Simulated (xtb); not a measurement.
# GFN1-xTB run of AuPF4 (SMILES [F][Au-][P+](F)(F)F)

Aim: the electrostatic solvation energy at fixed shape (ddCOSMO, dmf) of AuPF4 at GFN1-xTB, from 2 runs. 

Program for the calculation: xtb 6.7.1.

2 further runs of the same task are left out: 2 set aside as unsound or not needed.

## Step 1: The structure to begin with

AuPF4: 6 atoms, total charge 0, spin state singlet. SMILES: `[F][Au-][P+](F)(F)F`. Geometry: a GFN2-xTB relaxation, a rough one for these elements and not checked as a minimum.

Bond lengths: F1–Au2 1.917 Å, Au2–P3 2.202 Å, P3–F4 1.575 Å, P3–F5 1.575 Å, P3–F6 1.575 Å. Angles: F1–Au2–P3 179.8°, Au2–P3–F4 120.9°, Au2–P3–F5 121.8°, Au2–P3–F6 120.8°, F4–P3–F5 95.7°, F4–P3–F6 95.7°, F5–P3–F6 95.7°.

## Step 2: Energy and forces at GFN1-xTB

The input, geom.xyz:

```xyz
6

F      0.97288000    -2.96350000     1.52686000
Au     0.44044000    -1.32490000     0.68568000
P     -0.17618000     0.55197000    -0.28665000
F     -1.37013000     0.57531000    -1.31284000
F      0.81488000     1.38708000    -1.18115000
F     -0.68189000     1.77405000     0.56810000
```

On the command line:

```sh
$ xtb geom.xyz --json --gfn1 --grad > xtb.out 2> xtb.err
```

The program printed:

```text
* xtb version 6.7.1
   ID    Z sym.   atoms
    1    9 F      1, 4-6
    2   79 Au     2
    3   15 P      3

           -------------------------------------------------
          |                Calculation Setup                |
           -------------------------------------------------

          program call               : xtb geom.xyz --json --gfn1 --grad
          coordinate file            : geom.xyz
          omp threads                :                     1

########################################################################
[WARNING] Please study the warnings concerning your input carefully
-1- prog_main_parseArguments: The use of '--gfn1' is discouraged, please use '--gfn 1' next time
########################################################################

           -------------------------------------------------
          |                 G F N 1 - x T B                 |
           -------------------------------------------------

      * Hamiltonian:
        H0-scaling (s, p, d)           1.850000    2.250000    2.000000
        zeta-weighting                 0.000000
      * Dispersion:
        s8                             2.400000
        a1                             0.630000
        a2                             5.000000
        s9                             0.000000
      * Repulsion:
        kExp                           1.500000
        rExp                           1.000000
      * Coulomb:
        alpha                          2.000000
        third order                    atomic
        anisotropic                    false
      * Halogen bond correction:
        rad-scale                      1.300000
        damping                        0.440000

          ...................................................
          :                      SETUP                      :
          :.................................................:
          :  # basis functions                  36          :
          :  # atomic orbitals                  34          :
          :  # shells                           14          :
          :  # electrons                        44          :
          :  # halogen bonds                     0          :
          :  max. iterations                   250          :
          :  Hamiltonian                  GFN1-xTB          :
          :  restarted?                      false          :
          :  GBSA solvation                  false          :
          :  PC potential                    false          :
          :  electronic temp.          300.0000000     K    :
          :  accuracy                    1.0000000          :
          :  -> integral cutoff          0.2500000E+02      :
          :  -> integral neglect         0.1000000E-07      :
          :  -> SCF convergence          0.1000000E-05 Eh   :
          :  -> wf. convergence          0.2000000E-04 e    :
          :  Broyden damping             0.4000000          :
          :  net charge                          0          :
          :  unpaired electrons                  0          :
          ...................................................

 iter      E             dE          RMSdq      gap      omega  full diag
   1    -27.2647005 -0.272647E+02  0.931E+00    3.86       0.0  T
   2    -27.3001261 -0.354256E-01  0.525E+00    4.03       1.0  T
   3    -26.7771234  0.523003E+00  0.524E+00    2.18       1.0  T
   4    -27.2415590 -0.464436E+00  0.227E+00    4.09       1.0  T
   5    -27.3334590 -0.919000E-01  0.355E-01    3.73       1.0  T
   6    -27.3350082 -0.154917E-02  0.220E-01    3.68       1.0  T
   7    -27.3350274 -0.191978E-04  0.217E-01    3.67       1.0  T
   8    -27.3356863 -0.658905E-03  0.396E-02    3.63       1.0  T
   9    -27.3357070 -0.207535E-04  0.301E-03    3.61      13.5  T
  10    -27.3357072 -0.124647E-06  0.496E-04    3.62      82.3  T
  11    -27.3357072 -0.280233E-08  0.227E-05    3.62    1794.9  T
  12    -27.3357072  0.568434E-12  0.183E-05    3.62    2233.7  T

   *** convergence criteria satisfied after 12 iterations ***

         #    Occupation            Energy/Eh            Energy/eV
      -------------------------------------------------------------
         1        2.0000           -0.9740868             -26.5063
       ...           ...                  ...                  ...
        16        2.0000           -0.5110910             -13.9075
        17        2.0000           -0.5110858             -13.9074
        18        2.0000           -0.4779613             -13.0060
        19        2.0000           -0.4779580             -13.0059
        20        2.0000           -0.4639367             -12.6244
        21        2.0000           -0.4639099             -12.6236
        22        2.0000           -0.4489278             -12.2159 (HOMO)
        23                         -0.3160531              -8.6002 (LUMO)
        24                         -0.3160159              -8.5992
        25                         -0.2503217              -6.8116
        26                         -0.1704202              -4.6374
        27                         -0.1696054              -4.6152
       ...                                ...                  ...
        34                          0.7415534              20.1787
      -------------------------------------------------------------
                  HL-Gap            0.1328747 Eh            3.6157 eV
             Fermi-level           -0.3824904 Eh          -10.4081 eV

 SCC (total)                   0 d,  0 h,  0 min,  0.005 sec
 SCC setup                      ...        0 min,  0.000 sec (  0.920%)
 Dispersion                     ...        0 min,  0.000 sec (  0.315%)
 classical contributions        ...        0 min,  0.000 sec (  0.134%)
 integral evaluation            ...        0 min,  0.001 sec ( 24.838%)
 iterations                     ...        0 min,  0.002 sec ( 34.107%)
 molecular gradient             ...        0 min,  0.002 sec ( 38.523%)
 printout                       ...        0 min,  0.000 sec (  1.076%)

         :::::::::::::::::::::::::::::::::::::::::::::::::::::
         ::                     SUMMARY                     ::
         :::::::::::::::::::::::::::::::::::::::::::::::::::::
         :: total energy             -27.299397813926 Eh    ::
         :: gradient norm              0.031120522954 Eh/a0 ::
         :: HOMO-LUMO gap              3.615705359582 eV    ::
         ::.................................................::
         :: SCC energy               -27.335707170971 Eh    ::
         :: -> electrostatic           0.106334176944 Eh    ::
         :: repulsion energy           0.038203929592 Eh    ::
         :: dispersion energy         -0.001894572547 Eh    ::
         :: halogen bond corr.         0.000000000000 Eh    ::
         :: add. restraining           0.000000000000 Eh    ::
         :: total charge               0.000000000000 e     ::
         :::::::::::::::::::::::::::::::::::::::::::::::::::::

           -------------------------------------------------
          |                Property Printout                |
           -------------------------------------------------

    * Orbital Energies and Occupations

         #    Occupation            Energy/Eh            Energy/eV
      -------------------------------------------------------------
         1        2.0000           -0.9740868             -26.5063
       ...           ...                  ...                  ...
        10        2.0000           -0.6416497             -17.4602
        11        2.0000           -0.6148435             -16.7307
        12        2.0000           -0.6136535             -16.6984
        13        2.0000           -0.6135681             -16.6960
        14        2.0000           -0.5861435             -15.9498
        15        2.0000           -0.5197490             -14.1431
        16        2.0000           -0.5110910             -13.9075
        17        2.0000           -0.5110858             -13.9074
        18        2.0000           -0.4779613             -13.0060
        19        2.0000           -0.4779580             -13.0059
        20        2.0000           -0.4639367             -12.6244
        21        2.0000           -0.4639099             -12.6236
        22        2.0000           -0.4489278             -12.2159 (HOMO)
        23                         -0.3160531              -8.6002 (LUMO)
        24                         -0.3160159              -8.5992
        25                         -0.2503217              -6.8116
        26                         -0.1704202              -4.6374
        27                         -0.1696054              -4.6152
        28                         -0.0065135              -0.1772
        29                          0.0996993               2.7130
        30                          0.1020521               2.7770
        31                          0.1095005               2.9797
        32                          0.4814208              13.1001
        33                          0.7380007              20.0820
        34                          0.7415534              20.1787
      -------------------------------------------------------------
                  HL-Gap            0.1328747 Eh            3.6157 eV
             Fermi-level           -0.3824904 Eh          -10.4081 eV

  Mulliken/CM5 charges         n(s)   n(p)   n(d)
     1F    -0.40548 -0.46572   1.857  5.549  0.000
     2Au    0.41322  0.59975   0.904  0.347  9.336
     3P     0.39591  0.22480   1.740  1.883  0.981
     4F    -0.13464 -0.11971   1.765  5.369  0.000
     5F    -0.13409 -0.11911   1.765  5.369  0.000
     6F    -0.13492 -0.12001   1.765  5.369  0.000

Wiberg/Mayer (AO) data.
largest (>0.10) Wiberg bond orders for each atom

 ---------------------------------------------------------------------------
     #   Z sym  total        # sym  WBO       # sym  WBO       # sym  WBO
 ---------------------------------------------------------------------------
     1   9 F    1.018 --     2 Au   0.969
     2  79 Au   1.823 --     1 F    0.969     3 P    0.673
     3  15 P    4.452 --     4 F    1.251     5 F    1.251     6 F    1.250
                             2 Au   0.673
     4   9 F    1.400 --     3 P    1.251
     5   9 F    1.401 --     3 P    1.251
     6   9 F    1.400 --     3 P    1.250
 ---------------------------------------------------------------------------

Topologies differ in total number of bonds
Writing topology from bond orders to xtbtopo.mol

 dipole moment from electron density (au)
     X       Y       Z
  -0.2977   0.9499  -0.4919  total (Debye):    2.822

           -------------------------------------------------
          | TOTAL ENERGY              -27.299397813926 Eh   |
          | GRADIENT NORM               0.031120522954 Eh/α |
          | HOMO-LUMO GAP               3.615705359582 eV   |
           -------------------------------------------------

------------------------------------------------------------------------
------------------------------------------------------------------------
 total:
 * wall-time:     0 d,  0 h,  0 min,  0.009 sec
 *  cpu-time:     0 d,  0 h,  0 min,  0.009 sec
 * ratio c/w:     1.000 speedup
 SCF:
 * wall-time:     0 d,  0 h,  0 min,  0.005 sec
 *  cpu-time:     0 d,  0 h,  0 min,  0.005 sec
 * ratio c/w:     1.000 speedup
```

Standard error:

```text
normal termination of xtb
```

Run time: 0.029 s. Hardware: 1 thread of Intel Xeon 6975P-C (Granite Rapids), shared host.

(Part 1 of 2 ends here.)
